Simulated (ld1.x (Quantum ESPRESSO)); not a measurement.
# A PAW potential for P, from input to tests, part 2 of 2

Do these settings give a usable potential? It is generated, then checked for transferability, scattering, ghosts and hardness.

ld1.x (Quantum ESPRESSO) 7.5; PBE, scalar-relativistic. Step numbers count through all parts.

## (3) Testing the new file in other configurations

File P.test.in:

```
 &input
   title='P', zed=15., rel=1, dft='PBE', iswitch=2,
   config='[Ne] 3s2 3p3 3d-2'
 /
 &test
   file_pseudo='P.UPF', nconf=8,
   configts(1)='3s2 3p3',
   configts(2)='3s2 3p2',
   configts(3)='3s2 3p1',
   configts(4)='3s2 3p0',
   configts(5)='3s2 3p3.3',
   configts(6)='3s0 3p5',
   configts(7)='3s1 3p4',
   configts(8)='3s1 3p3'
 /
```

Run with:

```bash
ld1.x < P.test.in > P.test.out
```

P.test.out, the pseudopotential blocks:

```text
     ---------------------- Testing the pseudopotential ----------------------

     P
     scalar relativistic calculation

     atomic number is 15.00   valence charge is  5.00
     dft =SLA  PW   PBX  PBC   lsd =0 sic =0 latt =0  beta=0.20 tr2=1.0E-14
     mesh =1147 r(mesh) = 101.18493 xmin = -7.00 dx = 0.01250

     n l     nl             e AE (Ry)        e PS (Ry)    De AE-PS (Ry)
     1 0     3S   1( 2.00)       -1.02672       -1.02673        0.00001
     2 1     3P   1( 3.00)       -0.40475       -0.40475        0.00000

     eps = 5.5E-15  iter =  3

     Etot =    -683.805637 Ry,    -341.902819 Ha,   -9303.649656 eV
     Etotps =   -55.142200 Ry,     -27.571100 Ha,    -750.247858 eV

     Ekin =      17.106839 Ry,       8.553419 Ha,     232.750400 eV
     Encl =     -36.702728 Ry,     -18.351364 Ha,    -499.366048 eV
     Ehrt =      10.439852 Ry,       5.219926 Ha,     142.041422 eV
     Ecxc =     -45.986164 Ry,     -22.993082 Ha,    -625.673631 eV
     (Ecc =      -8.730571 Ry,      -4.365286 Ha,    -118.785475 eV)

     ---------------------- End of pseudopotential test ----------------------

     ---------------------- Testing the pseudopotential ----------------------

     P
     scalar relativistic calculation

     atomic number is 15.00   valence charge is  5.00
     dft =SLA  PW   PBX  PBC   lsd =0 sic =0 latt =0  beta=0.20 tr2=1.0E-14
     mesh =1147 r(mesh) = 101.18493 xmin = -7.00 dx = 0.01250

     n l     nl             e AE (Ry)        e PS (Ry)    De AE-PS (Ry)
     1 0     3S   1( 2.00)       -1.71157       -1.71180        0.00023
     2 1     3P   1( 2.00)       -1.04479       -1.04495        0.00015

     eps = 3.2E-15  iter =  6

     Etot =    -683.090526 Ry,    -341.545263 Ha,   -9293.920070 eV
     Etotps =   -54.426996 Ry,     -27.213498 Ha,    -740.517003 eV
     dEtot_ae =       0.715111 Ry
     dEtot_ps =       0.715205 Ry,   Delta E=      -0.000093 Ry

     Ekin =      16.242830 Ry,       8.121415 Ha,     220.994958 eV
     Encl =     -32.565761 Ry,     -16.282881 Ha,    -443.079754 eV
     Ehrt =       7.318548 Ry,       3.659274 Ha,      99.573921 eV
     Ecxc =     -45.422613 Ry,     -22.711306 Ha,    -618.006127 eV
     (Ecc =      -8.730571 Ry,      -4.365286 Ha,    -118.785475 eV)

     ---------------------- End of pseudopotential test ----------------------

     ---------------------- Testing the pseudopotential ----------------------

     P
     scalar relativistic calculation

     atomic number is 15.00   valence charge is  5.00
     dft =SLA  PW   PBX  PBC   lsd =0 sic =0 latt =0  beta=0.20 tr2=1.0E-14
     mesh =1147 r(mesh) = 101.18493 xmin = -7.00 dx = 0.01250

     n l     nl             e AE (Ry)        e PS (Ry)    De AE-PS (Ry)
     1 0     3S   1( 2.00)       -2.49572       -2.49695        0.00123
     2 1     3P   1( 1.00)       -1.78418       -1.78520        0.00101

     eps = 8.1E-16  iter =  6

     Etot =    -681.683247 Ry,    -340.841624 Ha,   -9274.773072 eV
     Etotps =   -53.019147 Ry,     -26.509574 Ha,    -721.362248 eV
     dEtot_ae =       2.122390 Ry
     dEtot_ps =       2.123053 Ry,   Delta E=      -0.000663 Ry

     Ekin =      14.439687 Ry,       7.219843 Ha,     196.461950 eV
     Encl =     -27.182880 Ry,     -13.591440 Ha,    -369.841926 eV
     Ehrt =       4.464377 Ry,       2.232189 Ha,      60.740950 eV
     Ecxc =     -44.740331 Ry,     -22.370166 Ha,    -608.723221 eV
     (Ecc =      -8.730571 Ry,      -4.365286 Ha,    -118.785475 eV)

     ---------------------- End of pseudopotential test ----------------------

     ---------------------- Testing the pseudopotential ----------------------

     P
     scalar relativistic calculation

     atomic number is 15.00   valence charge is  5.00
     dft =SLA  PW   PBX  PBC   lsd =0 sic =0 latt =0  beta=0.20 tr2=1.0E-14
     mesh =1147 r(mesh) = 101.18493 xmin = -7.00 dx = 0.01250

     n l     nl             e AE (Ry)        e PS (Ry)    De AE-PS (Ry)
     1 0     3S   1( 2.00)       -3.35247       -3.35645        0.00398
     2 1     3P   1( 0.00)       -2.59815       -2.60175        0.00360

     eps = 9.9E-15  iter =  7

     Etot =    -679.497469 Ry,    -339.748735 Ha,   -9245.034047 eV
     Etotps =   -50.831151 Ry,     -25.415575 Ha,    -691.593036 eV
     dEtot_ae =       4.308168 Ry
     dEtot_ps =       4.311050 Ry,   Delta E=      -0.002882 Ry

     Ekin =      11.536156 Ry,       5.768078 Ha,     156.957399 eV
     Encl =     -20.548219 Ry,     -10.274109 Ha,    -279.572759 eV
     Ehrt =       2.157890 Ry,       1.078945 Ha,      29.359591 eV
     Ecxc =     -43.976978 Ry,     -21.988489 Ha,    -598.337267 eV
     (Ecc =      -8.730571 Ry,      -4.365286 Ha,    -118.785475 eV)

     ---------------------- End of pseudopotential test ----------------------

     ---------------------- Testing the pseudopotential ----------------------

     P
     scalar relativistic calculation

     atomic number is 15.00   valence charge is  5.00
     dft =SLA  PW   PBX  PBC   lsd =0 sic =0 latt =0  beta=0.20 tr2=1.0E-14
     mesh =1147 r(mesh) = 101.18493 xmin = -7.00 dx = 0.01250

     n l     nl             e AE (Ry)        e PS (Ry)    De AE-PS (Ry)
     1 0     3S   1( 2.00)       -0.84720       -0.84720        0.00000
     2 1     3P   1( 3.30)       -0.23793       -0.23793        0.00000

     eps = 9.3E-15  iter =  4

     Etot =    -683.901688 Ry,    -341.950844 Ha,   -9304.956491 eV
     Etotps =   -55.238256 Ry,     -27.619128 Ha,    -751.554761 eV
     dEtot_ae =      -0.096051 Ry
     dEtot_ps =      -0.096056 Ry,   Delta E=       0.000005 Ry

     Ekin =      17.210888 Ry,       8.605444 Ha,     234.166057 eV
     Encl =     -37.690079 Ry,     -18.845040 Ha,    -512.799655 eV
     Ehrt =      11.365063 Ry,       5.682531 Ha,     154.629553 eV
     Ecxc =     -46.124127 Ry,     -23.062063 Ha,    -627.550717 eV
     (Ecc =      -8.730571 Ry,      -4.365286 Ha,    -118.785475 eV)

     ---------------------- End of pseudopotential test ----------------------

     ---------------------- Testing the pseudopotential ----------------------

     P
     scalar relativistic calculation

     atomic number is 15.00   valence charge is  5.00
     dft =SLA  PW   PBX  PBC   lsd =0 sic =0 latt =0  beta=0.20 tr2=1.0E-14
     mesh =1147 r(mesh) = 101.18493 xmin = -7.00 dx = 0.01250

     n l     nl             e AE (Ry)        e PS (Ry)    De AE-PS (Ry)
     1 0     3S   1( 0.00)       -1.12597       -1.12618        0.00021
     2 1     3P   1( 5.00)       -0.48451       -0.48457        0.00006

     eps = 4.1E-17  iter =  7

     Etot =    -682.541430 Ry,    -341.270715 Ha,   -9286.449244 eV
     Etotps =   -53.877810 Ry,     -26.938905 Ha,    -733.044946 eV
     dEtot_ae =       1.264207 Ry
     dEtot_ps =       1.264391 Ry,   Delta E=      -0.000184 Ry

     Ekin =      15.647786 Ry,       7.823893 Ha,     212.898973 eV
     Encl =     -33.731179 Ry,     -16.865589 Ha,    -458.936066 eV
     Ehrt =       9.993605 Ry,       4.996803 Ha,     135.969926 eV
     Ecxc =     -45.788022 Ry,     -22.894011 Ha,    -622.977780 eV
     (Ecc =      -8.730571 Ry,      -4.365286 Ha,    -118.785475 eV)

     ---------------------- End of pseudopotential test ----------------------

     ---------------------- Testing the pseudopotential ----------------------

     P
     scalar relativistic calculation

     atomic number is 15.00   valence charge is  5.00
     dft =SLA  PW   PBX  PBC   lsd =0 sic =0 latt =0  beta=0.20 tr2=1.0E-14
     mesh =1147 r(mesh) = 101.18493 xmin = -7.00 dx = 0.01250

     n l     nl             e AE (Ry)        e PS (Ry)    De AE-PS (Ry)
     1 0     3S   1( 1.00)       -1.07856       -1.07867        0.00011
     2 1     3P   1( 4.00)       -0.44625       -0.44628        0.00003

     eps = 4.3E-15  iter =  9

     Etot =    -683.178392 Ry,    -341.589196 Ha,   -9295.115554 eV
     Etotps =   -54.514897 Ry,     -27.257448 Ha,    -741.712954 eV
     dEtot_ae =       0.627245 Ry
     dEtot_ps =       0.627304 Ry,   Delta E=      -0.000059 Ry

     Ekin =      16.378683 Ry,       8.189341 Ha,     222.843333 eV
     Encl =     -35.213022 Ry,     -17.606511 Ha,    -479.097573 eV
     Ehrt =      10.201355 Ry,       5.100678 Ha,     138.796506 eV
     Ecxc =     -45.881912 Ry,     -22.940956 Ha,    -624.255220 eV
     (Ecc =      -8.730571 Ry,      -4.365286 Ha,    -118.785475 eV)

     ---------------------- End of pseudopotential test ----------------------

     ---------------------- Testing the pseudopotential ----------------------

     P
     scalar relativistic calculation

     atomic number is 15.00   valence charge is  5.00
     dft =SLA  PW   PBX  PBC   lsd =0 sic =0 latt =0  beta=0.20 tr2=1.0E-14
     mesh =1147 r(mesh) = 101.18493 xmin = -7.00 dx = 0.01250

     n l     nl             e AE (Ry)        e PS (Ry)    De AE-PS (Ry)
     1 0     3S   1( 1.00)       -1.76236       -1.76276        0.00040
     2 1     3P   1( 3.00)       -1.08858       -1.08883        0.00026

     eps = 5.9E-15  iter =  7

     Etot =    -682.420191 Ry,    -341.210095 Ha,   -9284.799698 eV
     Etotps =   -53.756539 Ry,     -26.878270 Ha,    -731.394978 eV
     dEtot_ae =       1.385446 Ry
     dEtot_ps =       1.385661 Ry,   Delta E=      -0.000215 Ry

     Ekin =      15.475306 Ry,       7.737653 Ha,     210.552259 eV
     Encl =     -31.032242 Ry,     -15.516121 Ha,    -422.215164 eV
     Ehrt =       7.117489 Ry,       3.558745 Ha,      96.838375 eV
     Ecxc =     -45.317092 Ry,     -22.658546 Ha,    -616.570448 eV
     (Ecc =      -8.730571 Ry,      -4.365286 Ha,    -118.785475 eV)

     ---------------------- End of pseudopotential test ----------------------
```

Excitation and ionisation energies from 3s2 3p3, with the error of the potential.

```csv
valence configuration,charge,ΔE all-electron (eV),error AE − PS (meV)
3s2 3p2,+1,9.730,-1.3
3s2 3p1,+2,28.877,-9.0
3s2 3p0,+3,58.616,-39
3s2 3p3.3,-0.3,-1.307,+0.1
3s0 3p5,0,17.200,-2.5
3s1 3p4,0,8.534,-0.8
3s1 3p3,+1,18.850,-2.9
```

## (4) Logarithmic derivatives

Taken from the files of the generation run. The phase is arctan(r·u′/u) with u = r·R, unwrapped, with energies in Ry. A pole is an energy at which the radial function vanishes at the test radius. The pseudo phase is shifted by a multiple of π to meet the all-electron one at the reference energy. Levels narrower than the energy grid can be missing from the poles. Where the grid stepped over a known ghost or core level, its pole and its step of π were put in at the level's energy. The last column is the largest difference on the grid between −1 and +1 Ry.

| channel | radius (bohr) | reference (Ry) | poles AE | poles PS | window around the reference with phases within 0.05 rad (Ry) | largest difference near zero (rad) |
| --- | --- | --- | --- | --- | --- | --- |
| s | 1.65 | -1.03 | 3.94 | -2.29, 3.99 | above -2.3 | 0.000 |
| p | 1.65 | -0.40 | 4.93 | 4.67 | the whole range | 0.000 |
| d | 1.65 | 0.20 | none | none | the whole range | 0.000 |

Phases (rad) along the scan:

| E (Ry) | p AE | p PS | s AE | s PS |
| --- | --- | --- | --- | --- |
| -3.00 | 1.134 | 1.134 | 0.980 | 4.124 |
| -2.52 | 1.080 | 1.079 | 0.860 | 4.001 |
| -2.04 | 1.006 | 1.005 | 0.671 | 0.671 |
| -1.56 | 0.898 | 0.898 | 0.366 | 0.366 |
| -1.08 | 0.734 | 0.734 | -0.083 | -0.083 |
| -0.60 | 0.469 | 0.469 | -0.557 | -0.557 |
| -0.12 | 0.060 | 0.060 | -0.900 | -0.900 |
| 0.36 | -0.426 | -0.426 | -1.115 | -1.115 |
| 0.84 | -0.814 | -0.814 | -1.250 | -1.250 |
| 1.32 | -1.061 | -1.062 | -1.342 | -1.342 |
| 1.80 | -1.216 | -1.218 | -1.408 | -1.408 |
| 2.28 | -1.320 | -1.322 | -1.458 | -1.457 |
| 2.76 | -1.393 | -1.396 | -1.498 | -1.497 |
| 3.24 | -1.448 | -1.452 | -1.531 | -1.529 |
| 3.72 | -1.491 | -1.498 | -1.559 | -1.557 |
| 4.20 | -1.526 | -1.536 | -1.584 | -1.581 |
| 4.68 | -1.556 | -1.571 | -1.607 | -1.603 |

## (5) Plane-wave convergence, by spherical Bessel functions

This step uses the generator's waves and projectors in a separate script. Basis: spherical Bessel functions vanishing at 20 bohr, q² up to the cutoff; potential fixed at the reference.

All-electron valence levels (Ry): 3s -1.0267, 3p -0.4047. The lowest levels of each channel (Ry) by cutoff; the last column sums, over occupied levels, occupation times the distance from the level at 400 Ry. A positive value at high cutoff is not a bound level.

| cutoff (Ry) | s #1 | s #2 | p #1 | d #1 | f #1 | Σ f·Δε (mRy) |
| --- | --- | --- | --- | --- | --- | --- |
| 8 | -1.0118 | -0.0282 | -0.4008 | 0.0641 | 0.1143 | 41.8 |
| 10 | -1.0177 | -0.0284 | -0.4039 | 0.0640 | 0.1143 | 20.6 |
| 12 | -1.0221 | -0.0285 | -0.4046 | 0.0640 | 0.1143 | 9.9 |
| 15 | -1.0246 | -0.0285 | -0.4046 | 0.0639 | 0.1143 | 4.7 |
| 18 | -1.0261 | -0.0287 | -0.4046 | 0.0638 | 0.1143 | 1.8 |
| 25 | -1.0815 | -1.0262 | -0.4047 | 0.0638 | 0.1143 | 1.4 |
| 30 | -1.7751 | -1.0263 | -0.4047 | 0.0637 | 0.1143 | 1.3 |
| 35 | -2.1122 | -1.0264 | -0.4047 | 0.0637 | 0.1143 | 0.9 |
| 40 | -2.2392 | -1.0266 | -0.4047 | 0.0637 | 0.1143 | 0.4 |
| 45 | -2.2651 | -1.0267 | -0.4047 | 0.0637 | 0.1143 | 0.3 |
| 400 | -2.2906 | -1.0268 | -0.4048 | 0.0636 | 0.1143 | 0.0 |

The sum stays within 10 mRy from 12 Ry and within 1 mRy from 35 Ry. The sum leaves out empty levels, which can need more. Ghost test: ghost state, bound below the all-electron valence or empty levels of the same l: s at -31.2 eV.

## (6) Outcome

This closing draws on all 2 parts.

| quantity | value |
| --- | --- |
| cutoffs for 10 and 1 mRy, occupied levels | 12 Ry and 35 Ry |
| bound ghosts | s at -31.16 eV |
| largest test error (AE − PS) | -39 meV, for 3s2 3p0 |
| largest phase difference near zero energy, channels read | 0.000 rad |
| lowest eigenvalue of the overlap (Bessel basis) | 0.587 (s) |
| density cutoff estimated by the generator | 404 Ry |

**Reading.** A bound ghost (s) makes it unfit for use: electrons can fall into a state that the atom doesn't have. By total energies transferability is fair: the largest error is 39 meV on 58.6 eV, for 3s2 3p0. That test lies far up in energy; among those under 40 eV, nearer to bonding, the largest error is 9.0 meV. It counts as soft on the atom at that tolerance, with 12 Ry needed at the looser tolerance. The tighter tolerance needs 35 Ry, and converged work needs a cutoff nearer that. The slowest occupied level is 3s: taken alone it needs 18 Ry to come within 1 mRy, against 10 Ry for 3p. Near zero energy the phases of the channels with partial waves agree within 0.001 rad. The pseudo curves have a pole with no partner nearby in the atom's: s at -2.29 Ry. All of this concerns the isolated atom, not yet a solid.

Run time: the run behind this needed 1 s (wall time) on one thread of Arm Neoverse V2. The machine was shared with other jobs, which can slow a run.
